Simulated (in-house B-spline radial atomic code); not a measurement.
**Fl⁶⁺: excited configurations in jj coupling**

Aim: the energies of several excited configurations of Fl⁶⁺ above a reference configuration, each from its own self-consistent run.

Program: in-house B-spline radial atomic code version 1. Level of theory: Dirac-Hartree-Fock, average of configuration, Fermi nucleus, basis-set limit. These are calculated values, not measurements, unless marked.

### Step 1. What is computed

| Item | Value |
| --- | --- |
| element | flerovium (Z = 114) |
| charge | +6 |
| electrons | 108 |
| configuration | 1s2 2s2 2p6 3s2 3p6 3d10 4s2 4p6 4d10 4f14 5s2 5p6 5d10 5f14 6s2 6p6 6d-4 6d+2 7s2 |
| Hamiltonian | Dirac-Coulomb |
| nucleus | Fermi, rms radius 6.104 fm |

In configurations, a minus sign after the shell means j = l − 1/2 and a plus sign j = l + 1/2; the count of electrons follows.

The configuration is taken from the isoelectronic series, and need not be the lowest at this charge.

The run's settings:

```ini
Z = 114
electrons = 108.0
configuration = 1s2 2s2 2p6 3s2 3p6 3d10 4s2 4p6 4d10 4f14 5s2 5p6 5d10 5f14 6s2 6p6 6d-4 6d+2 7s2
hamiltonian = dirac
method = hf
spin_polarised = False
nucleus = fermi
rms_radius = 6.103572572549927
mass_number = 290
atomic_mass = 290.191875
speed_of_light = 137.035999084
```

From the earlier run of the reference: total energy -49706.836735 hartree. Levels, eight at most:

```
orbital  occupation  energy (eV)  <r> (bohr)
  6s1/2           2      -260.50      0.8868
  6p1/2           2      -215.22      0.9415
  5f5/2           6      -197.02      0.6644
  5f7/2           8      -188.94      0.6770
  6p3/2           4      -154.80       1.139
  6d3/2           4      -99.163       1.346
  6d5/2           2      -93.382       1.416
  7s1/2           2      -82.771       1.853
```

### Step 2. Run with 1s2 2s2 2p6 3s2 3p6 3d10 4s2 4p6 4d10 4f14 5s2 5p6 5d10 5f14 6s2 6p6 6d+6 7s1 7g+1

The run's settings:

```ini
Z = 114
electrons = 108.0
configuration = 1s2 2s2 2p6 3s2 3p6 3d10 4s2 4p6 4d10 4f14 5s2 5p6 5d10 5f14 6s2 6p6 6d+6 7s1 7g+1
hamiltonian = dirac
method = hf
spin_polarised = False
nucleus = fermi
rms_radius = 6.103572572549927
mass_number = 290
atomic_mass = 290.191875
speed_of_light = 137.035999084
```

From the run's result record (rounded, not every field):

```text
{
  "status": "converged",
  "iterations": 9,
  "energy [hartree]": {"total": -49703.6269915, "kinetic": 72367.3166784, "nuclear": -138619.342367, "coulomb": 17244.0750028, "exact_exchange": -695.676306057},
  "breit [hartree]": {"gaunt": 95.25543, "retardation": -9.568233, "frequency_dependence": -2.757912},
  "qed [hartree]": {"uehling": -35.48414, "wichmann_kroll": 2.262143},
  "recoil [hartree]": 0.04401843,
  "orbitals [hartree, bohr; first row names the columns]": [
    ["name", "occ", "eps", "<r>"],
    ["1s1/2", 2.0, -7427.728, 0.0094847],
    ["2s1/2", 2.0, -1534.1081, 0.038857],
    ["2p1/2", 2.0, -1495.0523, 0.029976],
    ["2p3/2", 4.0, -1053.3485, 0.043711],
    ["3s1/2", 2.0, -419.41286, 0.10333],
    ["3p1/2", 2.0, -400.24253, 0.095353],
    ["3p3/2", 4.0, -292.41077, 0.11975],
    ["3d3/2", 4.0, -262.45025, 0.10209],
    ["3d5/2", 6.0, -244.57177, 0.10864],
    ["4s1/2", 2.0, -125.43323, 0.22193],
    ["4p1/2", 2.0, -115.93533, 0.21729],
    ["4p3/2", 4.0, -84.776057, 0.26076],
    ["4d3/2", 4.0, -69.984358, 0.25215],
    ["4d5/2", 6.0, -65.049066, 0.26362],
    ["4f5/2", 6.0, -45.703163, 0.24281],
    ["4f7/2", 8.0, -44.260824, 0.24815],
    ["5s1/2", 2.0, -36.459524, 0.44034],
    ["5p1/2", 2.0, -32.081799, 0.44708],
    ["5p3/2", 4.0, -23.151094, 0.53009],
    ["5d3/2", 4.0, -16.684905, 0.55962],
    ["5d5/2", 6.0, -15.444939, 0.58303],
    ["5f5/2", 6.0, -7.633367, 0.66001],
    ["5f7/2", 8.0, -7.3803152, 0.67837],
    ["6s1/2", 2.0, -9.9588891, 0.88685],
    ["6p1/2", 2.0, -8.142755, 0.92918],
    ["6p3/2", 4.0, -6.1662386, 1.1332],
    ["6d5/2", 6.0, -3.7965053, 1.3919],
    ["7s1/2", 1.0, -3.3611447, 1.8127],
    ["7g9/2", 1.0, -0.54575732, 7.7803]
  ],
  "sum_r [bohr^k]": {"-1": 1217.035, "1": 55.35007, "2": 113.3005},
  "energy_minus_base [hartree]": 3.2097432
}
```

Run time: 1.9 s. Hardware: 1 thread, shared host.

energy_minus_base is the energy less that of the reference run.

### Step 3. 1s2 2s2 2p6 3s2 3p6 3d10 4s2 4p6 4d10 4f14 5s2 5p6 5d10 5f-5 5f+8 6s2 6p6 6d-2 6d+5 7s2

The run's settings:

```ini
Z = 114
electrons = 108.0
configuration = 1s2 2s2 2p6 3s2 3p6 3d10 4s2 4p6 4d10 4f14 5s2 5p6 5d10 5f-5 5f+8 6s2 6p6 6d-2 6d+5 7s2
hamiltonian = dirac
method = hf
spin_polarised = False
nucleus = fermi
rms_radius = 6.103572572549927
mass_number = 290
atomic_mass = 290.191875
speed_of_light = 137.035999084
```

Result record:

```text
{
  "status": "converged",
  "iterations": 10,
  "energy [hartree]": {"total": -49702.907307, "kinetic": 72371.0131541, "nuclear": -138625.410425, "coulomb": 17245.6110663, "exact_exchange": -694.121102881},
  "breit [hartree]": {"gaunt": 95.2722, "retardation": -9.570663, "frequency_dependence": -2.758112},
  "qed [hartree]": {"uehling": -35.48828, "wichmann_kroll": 2.262382},
  "recoil [hartree]": 0.04402308,
  "orbitals [hartree, bohr; first row names the columns]": [
    ["name", "occ", "eps", "<r>"],
    ["1s1/2", 2.0, -7427.7049, 0.0094847],
    ["2s1/2", 2.0, -1534.1211, 0.038858],
    ["2p1/2", 2.0, -1495.0582, 0.029977],
    ["2p3/2", 4.0, -1053.3629, 0.043712],
    ["3s1/2", 2.0, -419.46852, 0.10333],
    ["3p1/2", 2.0, -400.28851, 0.095353],
    ["3p3/2", 4.0, -292.46762, 0.11975],
    ["3d3/2", 4.0, -262.49349, 0.10208],
    ["3d5/2", 6.0, -244.62895, 0.10865],
    ["4s1/2", 2.0, -125.48076, 0.22191],
    ["4p1/2", 2.0, -115.98296, 0.21726],
    ["4p3/2", 4.0, -84.814378, 0.26073],
    ["4d3/2", 4.0, -70.028604, 0.25207],
    ["4d5/2", 6.0, -65.084462, 0.26359],
    ["4f5/2", 6.0, -45.728267, 0.24303],
    ["4f7/2", 8.0, -44.30606, 0.24807],
    ["5s1/2", 2.0, -36.469432, 0.43982],
    ["5p1/2", 2.0, -32.075308, 0.4463],
    ["5p3/2", 4.0, -23.124786, 0.52905],
    ["5d3/2", 4.0, -16.591803, 0.55744],
    ["5d5/2", 6.0, -15.397297, 0.58153],
    ["5f5/2", 5.0, -7.5577972, 0.65575],
    ["5f7/2", 8.0, -7.3027709, 0.67114],
    ["6s1/2", 2.0, -9.8209188, 0.88038],
    ["6p1/2", 2.0, -8.041181, 0.92838],
    ["6p3/2", 4.0, -5.9370381, 1.1273],
    ["6d3/2", 2.0, -3.7362175, 1.3225],
    ["6d5/2", 5.0, -3.5486563, 1.3878],
    ["7s1/2", 2.0, -3.1009011, 1.826]
  ],
  "sum_r [bohr^k]": {"-1": 1217.089, "1": 49.83983, "2": 46.43319},
  "energy_minus_base [hartree]": 3.92942777
}
```

It took 1.9 s on 1 thread, shared host.

### Step 4. 1s2 2s2 2p6 3s2 3p6 3d10 4s2 4p6 4d10 4f14 5s2 5p6 5d10 5f-5 5f+8 6s2 6p6 6d-1 6d+5 7s2 10s1

The run's settings:

```ini
Z = 114
electrons = 108.0
configuration = 1s2 2s2 2p6 3s2 3p6 3d10 4s2 4p6 4d10 4f14 5s2 5p6 5d10 5f-5 5f+8 6s2 6p6 6d-1 6d+5 7s2 10s1
hamiltonian = dirac
method = hf
spin_polarised = False
nucleus = fermi
rms_radius = 6.103572572549927
mass_number = 290
atomic_mass = 290.191875
speed_of_light = 137.035999084
```

Result record:

```text
{
  "status": "converged",
  "iterations": 10,
  "energy [hartree]": {"total": -49699.9044559, "kinetic": 72368.6504672, "nuclear": -138565.902814, "coulomb": 17190.8751851, "exact_exchange": -693.527294486},
  "breit [hartree]": {"gaunt": 95.27023, "retardation": -9.570492, "frequency_dependence": -2.758309},
  "qed [hartree]": {"uehling": -35.48951, "wichmann_kroll": 2.262456},
  "recoil [hartree]": 0.04402302,
  "orbitals [hartree, bohr; first row names the columns]": [
    ["name", "occ", "eps", "<r>"],
    ["1s1/2", 2.0, -7428.2364, 0.0094847],
    ["2s1/2", 2.0, -1534.656, 0.038858],
    ["2p1/2", 2.0, -1495.5907, 0.029977],
    ["2p3/2", 4.0, -1053.8984, 0.043712],
    ["3s1/2", 2.0, -419.99661, 0.10333],
    ["3p1/2", 2.0, -400.81607, 0.095353],
    ["3p3/2", 4.0, -292.99459, 0.11975],
    ["3d3/2", 4.0, -263.01843, 0.10208],
    ["3d5/2", 6.0, -245.15736, 0.10864],
    ["4s1/2", 2.0, -126.00357, 0.2219],
    ["4p1/2", 2.0, -116.5027, 0.21726],
    ["4p3/2", 4.0, -85.33612, 0.26072],
    ["4d3/2", 4.0, -70.545127, 0.25208],
    ["4d5/2", 6.0, -65.606558, 0.26358],
    ["4f5/2", 6.0, -46.24823, 0.24301],
    ["4f7/2", 8.0, -44.827835, 0.24806],
    ["5s1/2", 2.0, -36.984316, 0.43977],
    ["5p1/2", 2.0, -32.582275, 0.44632],
    ["5p3/2", 4.0, -23.638589, 0.52895],
    ["5d3/2", 4.0, -17.093662, 0.5574],
    ["5d5/2", 6.0, -15.910119, 0.58129],
    ["5f5/2", 5.0, -8.0587432, 0.65396],
    ["5f7/2", 8.0, -7.8103835, 0.67001],
    ["6s1/2", 2.0, -10.306919, 0.87741],
    ["6p1/2", 2.0, -8.4863334, 0.92272],
    ["6p3/2", 4.0, -6.3942944, 1.1186],
    ["6d3/2", 1.0, -4.1629086, 1.3008],
    ["6d5/2", 5.0, -3.9741272, 1.3616],
    ["7s1/2", 2.0, -3.4472197, 1.7812],
    ["10s1/2", 1.0, -0.69480494, 7.6294]
  ],
  "sum_r [bohr^k]": {"-1": 1216.567, "1": 55.83181, "2": 107.9303},
  "energy_minus_base [hartree]": 6.93227883
}
```

Wall time 2.4 s (1 thread, shared host).

### Step 5. Run with 1s2 2s2 2p6 3s2 3p6 3d10 4s2 4p6 4d10 4f14 5s2 5p6 5d10 5f14 6s2 6p-1 6p+4 6d-2 6d+4 7s2 8p-1

The run's settings:

```ini
Z = 114
electrons = 108.0
configuration = 1s2 2s2 2p6 3s2 3p6 3d10 4s2 4p6 4d10 4f14 5s2 5p6 5d10 5f14 6s2 6p-1 6p+4 6d-2 6d+4 7s2 8p-1
hamiltonian = dirac
method = hf
spin_polarised = False
nucleus = fermi
rms_radius = 6.103572572549927
mass_number = 290
atomic_mass = 290.191875
speed_of_light = 137.035999084
```

Result record:

```text
{
  "status": "converged",
  "iterations": 11,
  "energy [hartree]": {"total": -49700.1146985, "kinetic": 72359.1066405, "nuclear": -138593.360965, "coulomb": 17227.7969224, "exact_exchange": -693.657296135},
  "breit [hartree]": {"gaunt": 95.23504, "retardation": -9.566516, "frequency_dependence": -2.759204},
  "qed [hartree]": {"uehling": -35.48405, "wichmann_kroll": 2.262057},
  "recoil [hartree]": 0.04405158,
  "orbitals [hartree, bohr; first row names the columns]": [
    ["name", "occ", "eps", "<r>"],
    ["1s1/2", 2.0, -7427.9432, 0.0094847],
    ["2s1/2", 2.0, -1534.2855, 0.038857],
    ["2p1/2", 2.0, -1495.2286, 0.029977],
    ["2p3/2", 4.0, -1053.5174, 0.04371],
    ["3s1/2", 2.0, -419.57771, 0.10333],
    ["3p1/2", 2.0, -400.39955, 0.095355],
    ["3p3/2", 4.0, -292.57269, 0.11975],
    ["3d3/2", 4.0, -262.61868, 0.10208],
    ["3d5/2", 6.0, -244.73064, 0.10864],
    ["4s1/2", 2.0, -125.59501, 0.22192],
    ["4p1/2", 2.0, -116.09061, 0.2173],
    ["4p3/2", 4.0, -84.934277, 0.26075],
    ["4d3/2", 4.0, -70.151334, 0.25211],
    ["4d5/2", 6.0, -65.202901, 0.26363],
    ["4f5/2", 6.0, -45.864839, 0.2428],
    ["4f7/2", 8.0, -44.418823, 0.24814],
    ["5s1/2", 2.0, -36.615551, 0.44022],
    ["5p1/2", 2.0, -32.231445, 0.44744],
    ["5p3/2", 4.0, -23.295609, 0.52979],
    ["5d3/2", 4.0, -16.838582, 0.55803],
    ["5d5/2", 6.0, -15.57807, 0.583],
    ["5f5/2", 6.0, -7.7681586, 0.65826],
    ["5f7/2", 8.0, -7.5050814, 0.6742],
    ["6s1/2", 2.0, -9.988523, 0.88134],
    ["6p1/2", 1.0, -8.304868, 0.93047],
    ["6p3/2", 4.0, -6.1539051, 1.1255],
    ["6d3/2", 2.0, -3.9589925, 1.3177],
    ["6d5/2", 4.0, -3.7980277, 1.373],
    ["7s1/2", 2.0, -3.296903, 1.7924],
    ["8p1/2", 1.0, -1.4662605, 3.6742]
  ],
  "sum_r [bohr^k]": {"-1": 1216.808, "1": 51.77093, "2": 58.23964},
  "energy_minus_base [hartree]": 6.72203621
}
```

Run time: 2.4 s. Hardware: 1 thread, shared host.

### Step 6. Configuration 1s2 2s2 2p6 3s2 3p6 3d10 4s2 4p6 4d10 4f14 5s2 5p6 5d-3 5d+6 5f14 5g+1 6s2 6p6 6d-1 6d+5 7s2

The run's settings:

```ini
Z = 114
electrons = 108.0
configuration = 1s2 2s2 2p6 3s2 3p6 3d10 4s2 4p6 4d10 4f14 5s2 5p6 5d-3 5d+6 5f14 5g+1 6s2 6p6 6d-1 6d+5 7s2
hamiltonian = dirac
method = hf
spin_polarised = False
nucleus = fermi
rms_radius = 6.103572572549927
mass_number = 290
atomic_mass = 290.191875
speed_of_light = 137.035999084
```

Result record:

```text
{
  "status": "converged",
  "iterations": 10,
  "energy [hartree]": {"total": -49691.2624954, "kinetic": 72357.4933053, "nuclear": -138556.205059, "coulomb": 17199.9669827, "exact_exchange": -692.517724054},
  "breit [hartree]": {"gaunt": 95.2323, "retardation": -9.565348, "frequency_dependence": -2.758531},
  "qed [hartree]": {"uehling": -35.49012, "wichmann_kroll": 2.262496},
  "recoil [hartree]": 0.04404252,
  "orbitals [hartree, bohr; first row names the columns]": [
    ["name", "occ", "eps", "<r>"],
    ["1s1/2", 2.0, -7428.3265, 0.0094847],
    ["2s1/2", 2.0, -1534.7123, 0.038857],
    ["2p1/2", 2.0, -1495.6496, 0.029976],
    ["2p3/2", 4.0, -1053.9512, 0.04371],
    ["3s1/2", 2.0, -419.96103, 0.10333],
    ["3p1/2", 2.0, -400.78989, 0.095348],
    ["3p3/2", 4.0, -292.95017, 0.11974],
    ["3d3/2", 4.0, -262.98483, 0.10209],
    ["3d5/2", 6.0, -245.11995, 0.10863],
    ["4s1/2", 2.0, -125.93437, 0.22189],
    ["4p1/2", 2.0, -116.42087, 0.21728],
    ["4p3/2", 4.0, -85.267427, 0.26068],
    ["4d3/2", 4.0, -70.44887, 0.25235],
    ["4d5/2", 6.0, -65.539573, 0.26352],
    ["4f5/2", 6.0, -46.18815, 0.24265],
    ["4f7/2", 8.0, -44.756369, 0.24801],
    ["5s1/2", 2.0, -36.846789, 0.43942],
    ["5p1/2", 2.0, -32.379019, 0.44575],
    ["5p3/2", 4.0, -23.491491, 0.52846],
    ["5d3/2", 3.0, -17.023486, 0.55622],
    ["5d5/2", 6.0, -15.770638, 0.58045],
    ["5f5/2", 6.0, -7.8440747, 0.65395],
    ["5f7/2", 8.0, -7.6622855, 0.66817],
    ["5g9/2", 1.0, -1.0518081, 3.1516],
    ["6s1/2", 2.0, -10.127418, 0.87664],
    ["6p1/2", 2.0, -8.3033996, 0.92209],
    ["6p3/2", 4.0, -6.2083514, 1.118],
    ["6d3/2", 1.0, -3.9717454, 1.3029],
    ["6d5/2", 5.0, -3.7896292, 1.3637],
    ["7s1/2", 2.0, -3.2678313, 1.7902]
  ],
  "sum_r [bohr^k]": {"-1": 1216.482, "1": 51.44714, "2": 55.17007},
  "energy_minus_base [hartree]": 15.5742393
}
```

It took 2.4 s on 1 thread, shared host.

Radial density 4πr²n(r) and radial functions P(r) = rR(r):

| r (bohr) | 4πr²n | 5d5/2 | 5g9/2 | 6d5/2 |
| --- | --- | --- | --- | --- |
| 0.00146 | 116.1 | 0.0001 | 0.0000 | 0.0001 |
| 0.00233 | 162.4 | 0.0005 | 0.0000 | 0.0002 |
| 0.00373 | 201.6 | 0.0019 | 0.0000 | 0.0008 |
| 0.00596 | 211.1 | 0.0068 | 0.0000 | 0.0029 |
| 0.00954 | 186.5 | 0.0231 | 0.0000 | 0.0098 |
| 0.0153 | 178.7 | 0.0727 | 0.0000 | 0.0307 |
| 0.0244 | 222.7 | 0.1988 | 0.0000 | 0.0840 |
| 0.0391 | 214.3 | 0.4430 | 0.0002 | 0.1866 |
| 0.0626 | 203.4 | 0.6671 | 0.0010 | 0.2786 |
| 0.100 | 226.4 | 0.3552 | 0.0055 | 0.1401 |
| 0.160 | 167.7 | -0.6500 | 0.0228 | -0.2817 |
| 0.256 | 155.2 | -0.6465 | 0.0687 | -0.2248 |
| 0.410 | 76.45 | 1.0747 | 0.1460 | 0.4881 |
| 0.657 | 56.54 | 1.3874 | 0.2231 | 0.1130 |
| 1.05 | 22.44 | 0.3863 | 0.2941 | -0.9249 |
| 1.68 | 6.913 | 0.0261 | 0.4159 | -0.7754 |
| 2.69 | 0.8290 | 0.0006 | 0.5633 | -0.1694 |
| 4.31 | 0.1857 | 0.0000 | 0.4286 | -0.0067 |
| 6.89 | 0.008106 | 0.0000 | 0.0900 | 0.0000 |
| 11.0 | 4.522e-06 | 0.0000 | 0.0021 | 0.0000 |

On the record's full grid the radial density has clear maxima near r = 0.0047, 0.031, 0.079, 0.20 bohr.

X-ray form factor of the spherical density:

```
sinθ/λ (1/Å)  f (electrons)
           0        108.000
         0.1        104.350
         0.2         96.232
         0.3         86.854
         0.4         77.972
         0.6         63.736
         0.8         53.357
           1         45.686
         1.4         35.476
         1.8         28.606
         2.5         19.910
           4         12.261
           6          7.760
```

### Step 7. Run with 1s2 2s2 2p6 3s2 3p6 3d10 4s2 4p6 4d10 4f14 5s2 5p6 5d10 5f14 6s2 6p6 6d-4 6d+2 7s1 7p+1

The run's settings:

```ini
Z = 114
electrons = 108.0
configuration = 1s2 2s2 2p6 3s2 3p6 3d10 4s2 4p6 4d10 4f14 5s2 5p6 5d10 5f14 6s2 6p6 6d-4 6d+2 7s1 7p+1
hamiltonian = dirac
method = hf
spin_polarised = False
nucleus = fermi
rms_radius = 6.103572572549927
mass_number = 290
atomic_mass = 290.191875
speed_of_light = 137.035999084
```

Result record:

```text
{
  "status": "converged",
  "iterations": 10,
  "energy [hartree]": {"total": -49705.978601, "kinetic": 72370.8286636, "nuclear": -138660.50795, "coulomb": 17278.9968002, "exact_exchange": -695.296114358},
  "breit [hartree]": {"gaunt": 95.26674, "retardation": -9.568686, "frequency_dependence": -2.757915},
  "qed [hartree]": {"uehling": -35.48337, "wichmann_kroll": 2.262095},
  "recoil [hartree]": 0.04401923,
  "orbitals [hartree, bohr; first row names the columns]": [
    ["name", "occ", "eps", "<r>"],
    ["1s1/2", 2.0, -7427.3618, 0.0094847],
    ["2s1/2", 2.0, -1533.7497, 0.038857],
    ["2p1/2", 2.0, -1494.7011, 0.029977],
    ["2p3/2", 4.0, -1052.9839, 0.043711],
    ["3s1/2", 2.0, -419.06933, 0.10333],
    ["3p1/2", 2.0, -399.90136, 0.095354],
    ["3p3/2", 4.0, -292.06697, 0.11975],
    ["3d3/2", 4.0, -262.12024, 0.10208],
    ["3d5/2", 6.0, -244.2206, 0.10865],
    ["4s1/2", 2.0, -125.09514, 0.22193],
    ["4p1/2", 2.0, -115.60968, 0.21727],
    ["4p3/2", 4.0, -84.436694, 0.26076],
    ["4d3/2", 4.0, -69.668072, 0.2521],
    ["4d5/2", 6.0, -64.699611, 0.26367],
    ["4f5/2", 6.0, -45.372313, 0.24283],
    ["4f7/2", 8.0, -43.919753, 0.24816],
    ["5s1/2", 2.0, -36.128965, 0.44033],
    ["5p1/2", 2.0, -31.78453, 0.44686],
    ["5p3/2", 4.0, -22.808995, 0.53033],
    ["5d3/2", 4.0, -16.395864, 0.55873],
    ["5d5/2", 6.0, -15.089099, 0.58419],
    ["5f5/2", 6.0, -7.3332839, 0.66422],
    ["5f7/2", 8.0, -7.0364869, 0.67687],
    ["6s1/2", 2.0, -9.659225, 0.88812],
    ["6p1/2", 2.0, -8.0000555, 0.94048],
    ["6p3/2", 4.0, -5.7738155, 1.1329],
    ["6d3/2", 4.0, -3.7191158, 1.3377],
    ["6d5/2", 2.0, -3.5053539, 1.4084],
    ["7s1/2", 1.0, -3.1365057, 1.8458],
    ["7p3/2", 1.0, -2.1749345, 2.4151]
  ],
  "sum_r [bohr^k]": {"-1": 1217.396, "1": 49.87566, "2": 47.82886},
  "energy_minus_base [hartree]": 0.858133749
}
```

Wall time 2 s (1 thread, shared host).

### Step 8. Energies above the reference

| net move | configuration | energy above the reference (eV) | largest <r> (bohr) |
| --- | --- | --- | --- |
| 7s → 7p3/2 | 1s2 2s2 2p6 3s2 3p6 3d10 4s2 4p6 4d10 4f14 5s2 5p6 5d10 5f14 6s2 6p6 6d-4 6d+2 7s1 7p+1 | 23.351 | 2.42 |
| 4×6d3/2, 7s → 4×6d5/2, 7g9/2 | 1s2 2s2 2p6 3s2 3p6 3d10 4s2 4p6 4d10 4f14 5s2 5p6 5d10 5f14 6s2 6p6 6d+6 7s1 7g+1 | 87.342 | 7.78 |
| 5f5/2, 2×6d3/2 → 3×6d5/2 | 1s2 2s2 2p6 3s2 3p6 3d10 4s2 4p6 4d10 4f14 5s2 5p6 5d10 5f-5 5f+8 6s2 6p6 6d-2 6d+5 7s2 | 106.93 | 1.83 |
| 2×6d3/2, 6p1/2 → 2×6d5/2, 8p1/2 | 1s2 2s2 2p6 3s2 3p6 3d10 4s2 4p6 4d10 4f14 5s2 5p6 5d10 5f14 6s2 6p-1 6p+4 6d-2 6d+4 7s2 8p-1 | 182.92 | 3.67 |
| 5f5/2, 3×6d3/2 → 10s, 3×6d5/2 | 1s2 2s2 2p6 3s2 3p6 3d10 4s2 4p6 4d10 4f14 5s2 5p6 5d10 5f-5 5f+8 6s2 6p6 6d-1 6d+5 7s2 10s1 | 188.64 | 7.63 |
| 5d3/2, 3×6d3/2 → 5g9/2, 3×6d5/2 | 1s2 2s2 2p6 3s2 3p6 3d10 4s2 4p6 4d10 4f14 5s2 5p6 5d-3 5d+6 5f14 5g+1 6s2 6p6 6d-1 6d+5 7s2 | 423.80 | 3.15 |

What this shows: At the bottom stands 7s → 7p3/2 (23.351 eV), at the top 5d3/2, 3×6d3/2 → 5g9/2, 3×6d5/2 (423.80 eV). 5 of them lie more than 2 % above the ionisation threshold that Koopmans' theorem gives (82.771 eV), where such states can decay by emitting an electron. Two partly filled shells share a symmetry and can mix in the average, which may lower the energy, for: 2×6d3/2, 6p1/2 → 2×6d5/2, 8p1/2; 5d3/2, 3×6d3/2 → 5g9/2, 3×6d5/2. These are averages over configurations, without correlation, not spectroscopic levels.
